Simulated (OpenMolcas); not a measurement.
**C7H14 (2,4-dimethyl-1-pentene), step by step**

Aim: a single-point energy (HF/6-31G*), then the excited states (CASSCF(8,8)/6-31G*), then the excited states (CASPT2(8,8)/6-31G*) of C7H14 (2,4-dimethyl-1-pentene). 

The results are computed with OpenMolcas 26.06.

## 1. The structure to begin with

C7H14 has 21 atoms, charge 0, and is taken as a singlet. As SMILES, `C=C(C)CC(C)C`. The coordinates come from a GFN2-xTB relaxation. This is one conformer, not always the lowest.

Some bond lengths: C1–C2 1.323 Å, C2–C3 1.498 Å, C2–C4 1.508 Å, C4–C5 1.537 Å, C5–C6 1.527 Å, C5–C7 1.526 Å, C1–H8 1.077 Å, C1–H9 1.077 Å, C3–H10 1.089 Å, C3–H11 1.087 Å, C3–H12 1.090 Å, C4–H13 1.093 Å, C4–H14 1.092 Å, C5–H15 1.095 Å, C6–H16 1.088 Å, C6–H17 1.088 Å. Some angles: C1–C2–C3 122.3°, C1–C2–C4 121.6°, C3–C2–C4 116.1°, C2–C4–C5 112.7°, C4–C5–C6 110.1°, C4–C5–C7 111.1°, C6–C5–C7 110.4°, C2–C1–H8 122.1°, C2–C1–H9 121.8°, C2–C3–H10 110.6°.

## 2. The energy at HF/6-31G(d) (RICD fitting, Cartesian functions) (run 1)

Input file step1.input:

```
&GATEWAY
  COORD
  21
  bohr
  C      1.01848679    -3.88380293    -1.97022846
  C      1.10273078    -1.38908098    -2.12571512
  C      3.34262316    -0.01560914    -3.18065473
  C     -1.07077551     0.23623466    -1.25954026
  C     -1.41937329     0.19836455     1.62450306
  C     -3.75299608     1.72698291     2.35941755
  C      0.91751873     1.22707476     2.96530154
  H      2.57146372    -5.05626460    -2.56619139
  H     -0.61238465    -4.85963860    -1.24177683
  H      4.02832918     1.38662434    -1.84008302
  H      4.87033445    -1.31558953    -3.62417345
  H      2.80533623     0.97851908    -4.90344245
  H     -2.81593759    -0.44119436    -2.13172445
  H     -0.77206651     2.18425884    -1.86933598
  H     -1.69805120    -1.76438059     2.21717787
  H     -5.43587279     0.97141371     1.45180099
  H     -4.03762663     1.67497765     4.39461479
  H     -3.53427918     3.69018159     1.78739745
  H      0.64394307     1.20163905     5.00248300
  H      2.56496306     0.08225978     2.52223636
  H      1.28367206     3.16699201     2.38797131
  BASIS=6-31G*
  GROUP=NoSym
  RICD

&SEWARD

&SCF
  PRORBITALS=1 1
```

Launch:

```
export MOLCAS_MEM=1860
pymolcas step1.input > step1.log
```

The program printed, shortened:

```text
--- Start Module: gateway ---
[...]
--- Stop Module: gateway /rc=_RC_ALL_IS_WELL_ ---
--- Start Module: seward ---
[...]
      Basis functions          133
--- Stop Module: seward /rc=_RC_ALL_IS_WELL_ ---
[...]
--- Start Module: scf ---
[...]
       Convergence after  11 Iterations
[...]
::    Total SCF energy                               -273.2082738948
[...]
      Total spin, S                                     0.0000000000
[...]
      Total electronic charge=   56.000000
      Total            charge=   -0.000000
[...]
      Dipole Moment (debye):
      Origin of the operator (angstrom)=    0.0082   -0.1126   -0.0941
                   X= -3.0930E-02               Y=  3.3630E-01               Z=  1.6491E-02           Total=  3.3812E-01
      Quadrupole Moment (debye*angstrom):
[...]
--- Stop Module: scf /rc=_RC_ALL_IS_WELL_ ---
[...]
```

Wall time 6.3 s (1 thread of Arm Neoverse V2, shared host); peak memory 0.084 GiB.

## 3. The excited states at CASSCF(8,8)/6-31G(d) (RICD fitting, Cartesian functions, 3 states averaged) (run 2)

Input file step2.inp:

```
* C7H14 CASSCF
>>> EXPORT MOLCAS_PRINT=2

&GATEWAY
  Coord
  21
  bohr
  C      1.01848679    -3.88380293    -1.97022846
  C      1.10273078    -1.38908098    -2.12571512
  C      3.34262316    -0.01560914    -3.18065473
  C     -1.07077551     0.23623466    -1.25954026
  C     -1.41937329     0.19836455     1.62450306
  C     -3.75299608     1.72698291     2.35941755
  C      0.91751873     1.22707476     2.96530154
  H      2.57146372    -5.05626460    -2.56619139
  H     -0.61238465    -4.85963860    -1.24177683
  H      4.02832918     1.38662434    -1.84008302
  H      4.87033445    -1.31558953    -3.62417345
  H      2.80533623     0.97851908    -4.90344245
  H     -2.81593759    -0.44119436    -2.13172445
  H     -0.77206651     2.18425884    -1.86933598
  H     -1.69805120    -1.76438059     2.21717787
  H     -5.43587279     0.97141371     1.45180099
  H     -4.03762663     1.67497765     4.39461479
  H     -3.53427918     3.69018159     1.78739745
  H      0.64394307     1.20163905     5.00248300
  H      2.56496306     0.08225978     2.52223636
  H      1.28367206     3.16699201     2.38797131
  Basis=6-31G*
  Group=NoSym
  RICD

&SEWARD

&RASSCF
  FileOrb=$CurrDir/step1.ScfOrb
  Spin=1
  Nactel=8 0 0
  Inactive=24
  Ras2=8
  CIRoot=3 3 1
  OrbListing=Nothing
  OrbAppear=Compact
```

Launch:

```
export MOLCAS_MEM=1860
pymolcas step2.inp > step2.log
```

The program printed, shortened:

```text
--- Start Module: gateway ---
[...]
--- Stop Module: gateway /rc=_RC_ALL_IS_WELL_ ---
--- Start Module: seward ---
[...]
      Basis functions          133
--- Stop Module: seward /rc=_RC_ALL_IS_WELL_ ---
[...]
--- Start Module: rasscf ---
[...]
      Number of active orbitals                  8
[...]
      Spin quantum number                      0.0
[...]
      Active orbitals                            8
[...]
      Number of CSFs                          1764
[...]
      Number of root(s) required                 3
[...]
      Convergence after 67 iterations
[...]
      printout of CI-coefficients larger than  0.05 for root  1
      energy=    -273.257784
      conf/sym  11111111     Coeff  Weight
             1  22220000  -0.96502 0.93126
             2  222ud000  -0.14818 0.02196
            18  22202000   0.14543 0.02115
            48  u22d2000  -0.05846 0.00342
            67  22020002   0.06033 0.00364
            93  20220020   0.07817 0.00611
[...]
      Natural orbitals and occupation numbers for root  1
      sym 1:   1.999110   1.982799   1.981311   1.939285   0.061962   0.000703   0.016839   0.017990
      Natural orbitals and occupation numbers for root  2
      sym 1:   1.992773   1.978034   1.975699   1.240404   0.762420   0.023628   0.021222   0.005819
      Natural orbitals and occupation numbers for root  3
      sym 1:   1.989306   1.979450   1.982299   1.013151   0.032459   0.973657   0.019165   0.010513
      ************************************************************************************************************************
      *                                                    Final results                                                     *
[...]
::    RASSCF root number  1 Total energy:   -273.25778422
::    RASSCF root number  2 Total energy:   -272.92405079
::    RASSCF root number  3 Total energy:   -272.90484086
[...]
      Total electronic charge=   56.000000
      Total            charge=   -0.000000
[...]
      Dipole Moment (debye):
      Origin of the operator (angstrom)=    0.0082   -0.1126   -0.0941
                   X=  1.5766E+00               Y=  2.1043E+00               Z= -1.5527E+00           Total=  3.0536E+00
      Quadrupole Moment (debye*angstrom):
[...]
--- Stop Module: rasscf /rc=_RC_ALL_IS_WELL_ ---
[...]
```

Run time: 45 s. Hardware: 1 thread of Arm Neoverse V2, shared host; peak memory 0.084 GiB.

The roots found:

```csv
excited state,energy (eV)
1,9.081
2,9.604
```

## 4. The excited states at CASPT2(8,8)/6-31G(d) (RICD fitting, Cartesian functions, ipea shift 0.25 Eh, pt2 variant MS, 3 states averaged) (run 3)

Input file step3.inp:

```
* C7H14 CASPT2
>>> EXPORT MOLCAS_PRINT=2

&GATEWAY
  COORD
  21
  bohr
  C      1.01848679    -3.88380293    -1.97022846
  C      1.10273078    -1.38908098    -2.12571512
  C      3.34262316    -0.01560914    -3.18065473
  C     -1.07077551     0.23623466    -1.25954026
  C     -1.41937329     0.19836455     1.62450306
  C     -3.75299608     1.72698291     2.35941755
  C      0.91751873     1.22707476     2.96530154
  H      2.57146372    -5.05626460    -2.56619139
  H     -0.61238465    -4.85963860    -1.24177683
  H      4.02832918     1.38662434    -1.84008302
  H      4.87033445    -1.31558953    -3.62417345
  H      2.80533623     0.97851908    -4.90344245
  H     -2.81593759    -0.44119436    -2.13172445
  H     -0.77206651     2.18425884    -1.86933598
  H     -1.69805120    -1.76438059     2.21717787
  H     -5.43587279     0.97141371     1.45180099
  H     -4.03762663     1.67497765     4.39461479
  H     -3.53427918     3.69018159     1.78739745
  H      0.64394307     1.20163905     5.00248300
  H      2.56496306     0.08225978     2.52223636
  H      1.28367206     3.16699201     2.38797131
  BASIS=6-31G*
  GROUP=NoSym
  RICD

&SEWARD

&RASSCF
  FILEORB=$CurrDir/step2.RasOrb
  SPIN=1
  NACTEL=8 0 0
  INACTIVE=24
  RAS2=8
  CIROOT=3 3 1
  ORBLISTING=Nothing
  ORBAPPEAR=Compact

&CASPT2
  MULTISTATE=all
  IMAGINARY=0.2

&RASSI
  NROFJOBIPHS=1 all
  IPHNAMES
  JOBMIX
  EJOB
```

Launch:

```
export MOLCAS_MEM=1860
pymolcas step3.inp > step3.log
```

The program printed, shortened:

```text
--- Start Module: gateway ---
[...]
--- Stop Module: gateway /rc=_RC_ALL_IS_WELL_ ---
[...]
      Basis functions          133
[...]
      Number of active orbitals                  8
[...]
      Spin quantum number                      0.0
[...]
      Active orbitals                            8
[...]
      Number of CSFs                          1764
[...]
      Number of root(s) required                 3
[...]
      Convergence after  5 iterations
[...]
      printout of CI-coefficients larger than  0.05 for root  1
      energy=    -273.257784
      conf/sym  11111111     Coeff  Weight
             1  22220000  -0.96502 0.93127
             2  222ud000  -0.14815 0.02195
            18  22202000   0.14544 0.02115
            48  u22d2000  -0.05846 0.00342
            67  22020002   0.06033 0.00364
            93  20220020   0.07817 0.00611
[...]
      Natural orbitals and occupation numbers for root  1
      sym 1:   1.999110   1.982799   1.981310   1.939286   0.061961   0.000704   0.016839   0.017991
      Natural orbitals and occupation numbers for root  2
      sym 1:   1.992773   1.978034   1.975698   1.240417   0.762408   0.023629   0.021223   0.005819
      Natural orbitals and occupation numbers for root  3
      sym 1:   1.989309   1.979450   1.982299   1.013204   0.032470   0.973596   0.019165   0.010508
      ************************************************************************************************************************
      *                                                    Final results                                                     *
[...]
::    RASSCF root number  1 Total energy:   -273.25778425
::    RASSCF root number  2 Total energy:   -272.92405002
[...]
      Total electronic charge=   56.000000
      Total            charge=   -0.000000
[...]
--- Start Module: caspt2 ---
[...]
::    MS-CASPT2 Root  3     Total energy:   -273.78091597
[...]
::    RASSI State    1     Total energy:    -274.12776145612543
::    RASSI State    2     Total energy:    -273.83693848671169
::    RASSI State    3     Total energy:    -273.78091597106754
[...]
  SPIN-FREE ENERGIES:
  (Shifted by EMIN (a.u.) =       -274.1277614561)
 SF State       Relative EMIN(au)   Rel lowest level(eV)    D:o, cm**(-1)
     1             0.0000000000        0.0000000000              0.0000
     2             0.2908229694        7.9136961499          63828.2640
     3             0.3468454851        9.4381464616          76123.7850
[...]
```

Wall time 41 s (1 thread of Arm Neoverse V2, shared host); peak memory 0.17 GiB.

The roots found:

```csv
excited state,energy (eV),strength
1,7.914,0.5177
2,9.438,0.0103
```

## 5. Results

```
                                                                    quantity          value
                                              run 1, HF/6-31G*: total energy  -273.20827 Eh
                                             run 1, HF/6-31G*: dipole moment         0.34 D
                                               run 1, HF/6-31G*: HOMO energy       -9.23 eV
                                               run 1, HF/6-31G*: LUMO energy        5.08 eV
                                             run 1, HF/6-31G*: HOMO–LUMO gap       14.31 eV
                  run 2, CASSCF(8,8)/6-31G*: energy of the lowest of 3 roots  -273.25778 Eh
                   run 2, CASSCF(8,8)/6-31G*: dipole moment (CASSCF density)         0.19 D
run 2, CASSCF(8,8)/6-31G*: lowest excitation energy within this active space        9.08 eV
                  run 3, CASPT2(8,8)/6-31G*: energy of the lowest of 3 roots  -274.12776 Eh
                   run 3, CASPT2(8,8)/6-31G*: dipole moment (CASSCF density)         0.19 D
run 3, CASPT2(8,8)/6-31G*: lowest excitation energy within this active space        7.91 eV
```

In words: Mulliken charges (run 1, HF/6-31G*) run from -0.51 on C3 to +0.18 on H13; they depend strongly on the basis. The orbitals (run 2, CASSCF(8,8)/6-31G*) are averaged over several states, so each root lies above its own optimum (it can stand above Hartree-Fock), and forces and dipoles share that bias. The basis has no diffuse functions, so Rydberg states are missing or pushed up, and the true lowest state may lie lower. The brightest of the 2 transitions from the ground state lies at 7.91 eV (157 nm, f = 0.518).
